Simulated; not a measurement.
# Nb3Te8Mo: further runs on a relaxed guess, part 3 of 4

The task, for Nb3Te8Mo: compute bands, density of states and charges, tighten the relaxation, compute its phonons and see how the gap depends on the level of theory.

DFT PBE, scalar-relativistic, plane waves, PAW. The steps go on from the part before.

## 6. Phonons at the zone centre

input.yaml reads:

```yaml
crystal:
  lattice:
    - [3.6513873988, -2.89e-08, 0.0]
    - [-1.8256936744, 3.1621942609, 0.0]
    - [0.0, 0.0, 29.3512841531]
  atoms:
    - { symbol: Nb, position: [0.0, 0.0, 0.5] }
    - { symbol: Nb, position: [0.3333333333, 0.6666666667, 0.2489908667] }
    - { symbol: Nb, position: [0.3333333333, 0.6666666667, 0.7510091333] }
    - { symbol: Te, position: [0.0, 0.0, 0.1856220314] }
    - { symbol: Te, position: [0.0, 0.0, 0.687654675] }
    - { symbol: Te, position: [0.3333333333, 0.6666666667, 0.939548952] }
    - { symbol: Te, position: [0.3333333333, 0.6666666667, 0.4365964301] }
    - { symbol: Te, position: [0.3333333333, 0.6666666667, 0.060451048] }
    - { symbol: Te, position: [0.3333333333, 0.6666666667, 0.5634035699] }
    - { symbol: Te, position: [0.0, 0.0, 0.312345325] }
    - { symbol: Te, position: [0.0, 0.0, 0.8143779686] }
    - { symbol: Mo, position: [0.0, 0.0, 0.0] }
basis:
  ecutwfc: 420
kpoints:
  mp_grid: { grid: [12, 12, 2] }
hamiltonian:
  xc: pbe
scf:
  occupations: { method: fermi_dirac, width: 0.15 }
output:
  eigenvalues: true
phonons:
  method: dfpt
```

Launch:

```
dft run input.yaml --threads 4 --pin off --max-ram 8192MiB --backend cpu --events-out ev --progress --plain --runs-dir out
```

Log:

```text
Warning: RAYON_NUM_THREADS=4 ignored (pool sized by the plan → 4); use --threads N
band count auto-derived: 112 (N_el = 181.0; filled up to band 91; 109 by the electrons, moments and atoms)
Engine: dft, aarch64-unknown-linux-gnu
Pseudopotentials: kind: paw
Pseudopotential: Nb, paw, valence charge 13, recommended cutoff 420 eV (normal), Nb.paw
Pseudopotential: Te, paw, valence charge 16, recommended cutoff 420 eV (normal), Te.paw
Pseudopotential: Mo, paw, valence charge 14, recommended cutoff 420 eV (normal), Mo.paw
Functional definition: PBE
  parameter kappa = 0.804
  parameter beta = 0.06672455060314922
  exchange = pbe_x(kappa = kappa, mu = beta*pi^2/3)
  correlation = pbe_c(beta = beta)
Crystal: 12 atoms, lattice volume = 338.902 Å³
Basis set: ecut = 420 eV, 6519 PW (Γ), exchange–correlation on 50×50×400 points (8 copies of the dense FFT grid, shifted against one another)
Bands: 112, of which v1, the nominal top of the filled ones, is band 91 counted from 1 (90 counted from 0)
Symmetry: 12 space group operations
k-points: 86 of 288 (irreducible under 2 space group operations, time reversal used)
Non-local potential: Nb, projectors of the file, l = 0: 3, l = 1: 2, l = 2: 2, l = 3: 1
Non-local potential: Te, projectors of the file, l = 0: 2, l = 1: 2, l = 2: 2, l = 3: 2
Non-local potential: Mo, projectors of the file, l = 0: 3, l = 1: 2, l = 2: 2, l = 3: 1
PAW form: soft (Blöchl's): semilocal exchange-correlation on the pseudo side does not see the compensation charge
PAW one-centre angular grid: Nb, 590 points (default); XC on 64 Gauss nodes
PAW one-centre angular grid: Te, 590 points (default); XC on 64 Gauss nodes
PAW one-centre angular grid: Mo, 590 points (default); XC on 64 Gauss nodes
Initial density: superposition of atomic densities (neutral atoms: chi_scale 0, normalization atom), corrected by the library's trained network
Initial wavefunctions: pseudopotential atomic-orbital guess
Functional: x = pbe(κ = 0.804, μ = 0.2195149727645171), c = pbe(β = 0.06672455060314922)
SCF iter   1: F=—  HF=-74457.547343 eV  |F-HF|=—  |Δ(HF+E_count)|=         —  Δρ=4.50e-3  dr2=1.43e-1  ethr=1.77e-3  ⟨swp⟩=6.6  Hψ=36333  notcnv=0
preconditioner: auto → LDOS  [metal: Δε(μ)=0.024 eV  Ē_g=7.273 eV  σ=0.150 eV  W_gap=0.04  n_scr=100 (ndim 8)  ℏωp=16.8 eV  f_vac=0.049  D(μ)=7.89/eV (n_scr^D=48)  β→1.0]
SCF iter   2: F=—  HF=-74457.561288 eV  |F-HF|=—  |Δ(HF+E_count)|=   1.39e-2  Δρ=2.04e-3  dr2=2.27e-2  ethr=7.87e-5  ⟨swp⟩=2.0  Hψ=13677  notcnv=0  defer=1
SCF iter   3: F=—  HF=-74457.563602 eV  |F-HF|=—  |Δ(HF+E_count)|=   2.31e-3  Δρ=2.27e-3  dr2=4.72e-2  ethr=1.26e-5  ⟨swp⟩=2.0  Hψ=17631  notcnv=0  defer=1
SCF iter   4: F=—  HF=-74457.558612 eV  |F-HF|=—  |Δ(HF+E_count)|=   4.99e-3  Δρ=5.49e-4  dr2=2.07e-3  ethr=1.26e-5  ⟨swp⟩=2.0  Hψ=11660  notcnv=0  defer=1
SCF iter   5: F=—  HF=-74457.558247 eV  |F-HF|=—  |Δ(HF+E_count)|=   3.66e-4  Δρ=1.74e-4  dr2=2.79e-4  ethr=1.14e-6  ⟨swp⟩=2.3  Hψ=16312  notcnv=0  defer=1
SCF iter   6: F=—  HF=-74457.558219 eV  |F-HF|=—  |Δ(HF+E_count)|=   2.78e-5  Δρ=6.45e-5  dr2=1.79e-5  ethr=1.54e-7  ⟨swp⟩=2.1  Hψ=11758  notcnv=0  defer=1
SCF iter   7: F=—  HF=-74457.558230 eV  |F-HF|=—  |Δ(HF+E_count)|=   1.12e-5  Δρ=2.06e-5  dr2=1.73e-6  ethr=9.87e-9  ⟨swp⟩=2.0  Hψ=17256  notcnv=0  defer=1
SCF iter   8: F=—  HF=-74457.558197 eV  |F-HF|=—  |Δ(HF+E_count)|=   3.26e-5  Δρ=4.56e-6  dr2=7.35e-8  ethr=9.57e-10  ⟨swp⟩=2.0  Hψ=17159  notcnv=0  defer=4
SCF iter   9: F=—  HF=-74457.558197 eV  |F-HF|=—  |Δ(HF+E_count)|=   4.69e-8  Δρ=1.48e-6  dr2=5.66e-9  ethr=4.06e-11  ⟨swp⟩=2.0  Hψ=12210  notcnv=0  defer=4
SCF iter  10: F=—  HF=-74457.558197 eV  |F-HF|=—  |Δ(HF+E_count)|=   5.53e-9  Δρ=3.98e-7  dr2=6.48e-10  ethr=3.12e-12  ⟨swp⟩=2.0  Hψ=12416  notcnv=0  defer=4
SCF iter  11: F=—  HF=-74457.558197 eV  |F-HF|=—  |Δ(HF+E_count)|=  1.02e-10  Δρ=1.01e-7  dr2=3.18e-11  ethr=1.00e-12  ⟨swp⟩=2.1  Hψ=11941  notcnv=0  defer=4
SCF iter  12: F=-74457.558197 eV  HF=-74457.558197 eV  |F-HF|=1.46e-11  |Δ(HF+E_count)|=  2.91e-11  Δρ=3.79e-8  dr2=9.05e-12  ethr=1.00e-12  ⟨swp⟩=7.6  Hψ=43982  notcnv=0
SCF 1 converged in 12 iterations: F = -74457.558197 eV  dr2 = 9.05e-12
DFPT response loops at Γ: preconditioner auto → Kerker (q_TF=auto, 2.457 Å⁻¹) (partly filled bands, converged f_vac=0.046); β = 1.00, the filter's whole step (`scf.mixing.beta` (0.50) is not read by the response loops under this deck's `scf.mixing.preconditioner`; to damp them name `kerker` or `kerker_dos`, under which they read `scf.mixing.beta`, and type it under 1.00, their step now; both keys bind the ground state too); Broyden in place of MSR1
the run's response loops start from zero, take more passes and end by a threshold: the memory limit or budget leaves too little room for the subspace of the ground state's own states beside the solves, or none could be made (phonons.method)
```

It took 55 min on 4 threads of Arm Neoverse N1, shared host.

Time ran out before the run ended; nothing from it is used below.

(Continued in part 4 of 4.)
